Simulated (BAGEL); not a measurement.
**CH6GaN (SMILES [CH3][GaH][NH2]): HF/3-21G (density fitting with qzvpp-jkfit)**

Aim: the vertical ionisation energy of CH6GaN at HF/3-21G (density fitting with qzvpp-jkfit), from 2 runs. 

Program for the calculation: BAGEL 1.2.2.

1 further run of the same task is left out (it didn't finish). Runs told in other sessions of the task aren't counted.

## (1) Starting point

CH6GaN has 9 atoms, charge 0, and is taken as a singlet. As SMILES, `[CH3][GaH][NH2]`. The coordinates come from a PBE0-D4/def2-TZVP relaxation.

Bond lengths: C1–Ga2 1.962 Å, Ga2–N3 1.819 Å, C1–H4 1.093 Å, C1–H5 1.093 Å, C1–H6 1.091 Å, Ga2–H7 1.566 Å, N3–H8 1.006 Å, N3–H9 1.006 Å. Some angles: C1–Ga2–N3 118.1°, C1–Ga2–H7 126.4°, N3–Ga2–H7 115.5°, Ga2–C1–H4 110.4°, Ga2–C1–H5 110.5°, Ga2–C1–H6 111.7°, Ga2–N3–H8 124.0°, Ga2–N3–H9 124.3°, H4–C1–H5 107.2°, H4–C1–H6 108.5°.

## (2) The energy at HF/3-21G (density fitting with qzvpp-jkfit)

File job.json:

```json
{ "bagel" : [

{
  "title" : "molecule",
  "basis" : "3-21g",
  "df_basis" : "qzvpp-jkfit",
  "angstrom" : true,
  "geometry" : [
    { "atom" : "C", "xyz" : [      -0.279100,       0.944700,      -1.124800 ] },
    { "atom" : "Ga", "xyz" : [       0.513400,      -0.531900,      -0.104400 ] },
    { "atom" : "N", "xyz" : [      -0.068200,      -0.807600,       1.596800 ] },
    { "atom" : "H", "xyz" : [      -0.756000,       0.568300,      -2.033100 ] },
    { "atom" : "H", "xyz" : [       0.493400,       1.652200,      -1.435600 ] },
    { "atom" : "H", "xyz" : [      -1.026300,       1.483500,      -0.540100 ] },
    { "atom" : "H", "xyz" : [       1.617900,      -1.521300,      -0.608700 ] },
    { "atom" : "H", "xyz" : [       0.276500,      -1.536600,       2.197700 ] },
    { "atom" : "H", "xyz" : [      -0.771600,      -0.251300,       2.052200 ] }
  ]
},

{
  "title" : "hf"
},

{
  "title" : "print",
  "file" : "orbitals.molden",
  "orbitals" : true
}

]}
```

The run is started by

```
BAGEL_NUM_THREADS=1 BAGEL job.json > job.out
```

Standard output:

```text
* using 1 threads per process

  ===============================================================
  ===============================================================

  *** Geometry ***

  { "atom" : "C", "xyz" : [     -0.527423,      1.785224,     -2.125564 ] },
  { "atom" : "Ga", "xyz" : [      0.970185,     -1.005145,     -0.197287 ] },
  { "atom" : "N", "xyz" : [     -0.128879,     -1.526143,      3.017515 ] },
  { "atom" : "H", "xyz" : [     -1.428633,      1.073931,     -3.842002 ] },
  { "atom" : "H", "xyz" : [      0.932391,      3.122206,     -2.712891 ] },
  { "atom" : "H", "xyz" : [     -1.939426,      2.803409,     -1.020641 ] },
  { "atom" : "H", "xyz" : [      3.057388,     -2.874840,     -1.150276 ] },
  { "atom" : "H", "xyz" : [      0.522509,     -2.903753,      4.153051 ] },
  { "atom" : "H", "xyz" : [     -1.458113,     -0.474888,      3.878096 ] },

  Number of auxiliary basis functions:      526

  Since a DF basis is specified, we compute 2- and 3-index integrals:
    o Being stored without compression. Storage requirement is 0.011 GB

  Number of basis functions:       52
  Number of electrons      :       50

    * METHOD: MOLECULE                             0.18

  *** RHF ***

  === Nuclear Repulsion ===
   188.6306445280

      * DIIS with orbital gradients will be used.

  === RHF iteration (3-21g) ===
      0      -2009.00618383          0.02814047           0.03
      1      -2009.11685266          0.01503980           0.03
      2      -2009.15765190          0.00159782           0.03
      3      -2009.15846420          0.00048809           0.03
      4      -2009.15852655          0.00005352           0.03
      5      -2009.15852872          0.00000978           0.03
      6      -2009.15852878          0.00000224           0.03
      7      -2009.15852879          0.00000042           0.03
      8      -2009.15852879          0.00000022           0.03
      9      -2009.15852879          0.00000007           0.03
     10      -2009.15852879          0.00000003           0.03
     11      -2009.15852879          0.00000001           0.03
    * SCF iteration converged.

    * Permanent dipole moment:
           (    0.207922,    -0.096234,    -0.258628) a.u.

    * METHOD: HF                                   0.50

    * METHOD: PRINT                                0.01

  ===============================================================
```

Wall time 0.82 s (1 thread of Arm Neoverse V2, shared host).

## (3) The doublet cation at the same level

File hf.json:

```json
{ "bagel": [

{
  "title": "molecule",
  "basis": "3-21g",
  "df_basis": "qzvpp-jkfit",
  "angstrom": true,
  "geometry": [
    { "atom": "C", "xyz": [   -0.279100,    0.944700,   -1.124800 ] },
    { "atom": "Ga", "xyz": [    0.513400,   -0.531900,   -0.104400 ] },
    { "atom": "N", "xyz": [   -0.068200,   -0.807600,    1.596800 ] },
    { "atom": "H", "xyz": [   -0.756000,    0.568300,   -2.033100 ] },
    { "atom": "H", "xyz": [    0.493400,    1.652200,   -1.435600 ] },
    { "atom": "H", "xyz": [   -1.026300,    1.483500,   -0.540100 ] },
    { "atom": "H", "xyz": [    1.617900,   -1.521300,   -0.608700 ] },
    { "atom": "H", "xyz": [    0.276500,   -1.536600,    2.197700 ] },
    { "atom": "H", "xyz": [   -0.771600,   -0.251300,    2.052200 ] }
  ]
},
{
  "title": "uhf",
  "charge": 1,
  "nopen": 1
},
{
  "title": "print",
  "file": "orbitals.molden",
  "orbitals": true
}

]}
```

The run is started by

```
BAGEL_NUM_THREADS=1 BAGEL hf.json > hf.out
```

Standard output:

```text
* using 1 threads per process

  ===============================================================
  ===============================================================

  *** Geometry ***

  { "atom" : "C", "xyz" : [     -0.527423,      1.785224,     -2.125564 ] },
  { "atom" : "Ga", "xyz" : [      0.970185,     -1.005145,     -0.197287 ] },
  { "atom" : "N", "xyz" : [     -0.128879,     -1.526143,      3.017515 ] },
  { "atom" : "H", "xyz" : [     -1.428633,      1.073931,     -3.842002 ] },
  { "atom" : "H", "xyz" : [      0.932391,      3.122206,     -2.712891 ] },
  { "atom" : "H", "xyz" : [     -1.939426,      2.803409,     -1.020641 ] },
  { "atom" : "H", "xyz" : [      3.057388,     -2.874840,     -1.150276 ] },
  { "atom" : "H", "xyz" : [      0.522509,     -2.903753,      4.153051 ] },
  { "atom" : "H", "xyz" : [     -1.458113,     -0.474888,      3.878096 ] },

  Number of auxiliary basis functions:      526

  Since a DF basis is specified, we compute 2- and 3-index integrals:
    o Being stored without compression. Storage requirement is 0.011 GB

  Number of basis functions:       52
  Number of electrons      :       50

    * METHOD: MOLECULE                             0.17

  *** Open-shell HF ***

  === Nuclear Repulsion ===
   188.6306445280

      * DIIS with orbital gradients will be used.

  === UHF iteration (3-21g) ===
      0      -2008.64758767          0.05159890           0.06
      1      -2008.75518363          0.03288895           0.06
      2      -2008.78689691          0.02162080           0.06
      3      -2008.80724779          0.00135024           0.06
      4      -2008.80818903          0.00075015           0.06
      5      -2008.80849814          0.00047002           0.06
      6      -2008.80868963          0.00024645           0.06
      7      -2008.80878549          0.00014066           0.07
      8      -2008.80885154          0.00008504           0.06
      9      -2008.80888905          0.00004145           0.07
     10      -2008.80889441          0.00001806           0.06
     11      -2008.80889589          0.00001000           0.06
     12      -2008.80889617          0.00000536           0.06
     13      -2008.80889629          0.00000274           0.06
     14      -2008.80889631          0.00000136           0.06
     15      -2008.80889631          0.00000102           0.06
     16      -2008.80889631          0.00000064           0.06
     17      -2008.80889632          0.00000032           0.06
     18      -2008.80889632          0.00000011           0.06
     19      -2008.80889632          0.00000005           0.06
     20      -2008.80889632          0.00000003           0.06
     21      -2008.80889632          0.00000002           0.06
     22      -2008.80889632          0.00000001           0.06
     23      -2008.80889632          0.00000001           0.06
    * SCF iteration converged.

    * S^2 (UHF) is 0.7890

    * Permanent dipole moment:
           (    0.370385,    -0.894394,     0.843889) a.u.

    * METHOD: UHF                                  1.62

    * METHOD: PRINT                                0.01

  ===============================================================
```

Run time: 1.9 s. Hardware: 1 thread of Arm Neoverse V2, shared host.

## (4) Results

At HF/3-21G (density fitting with qzvpp-jkfit):

| quantity | value |
| --- | --- |
| singlet CH6GaN: total energy | -2009.15853 Eh |
| singlet CH6GaN: dipole moment | 0.88 D |
| singlet CH6GaN: HOMO energy | -10.15 eV |
| singlet CH6GaN: LUMO energy | 2.69 eV |
| singlet CH6GaN: HOMO–LUMO gap | 12.84 eV |
| doublet cation: total energy | -2008.80890 Eh |
| doublet cation: ⟨S²⟩ | 0.789 |
| vertical ionisation energy (to the doublet cation) | 9.514 eV |

In words: Removing an electron at fixed nuclei costs 9.51 eV (918 kJ/mol). The negative HOMO energy of the first species, 10.15 eV, lies 0.63 eV above that difference.
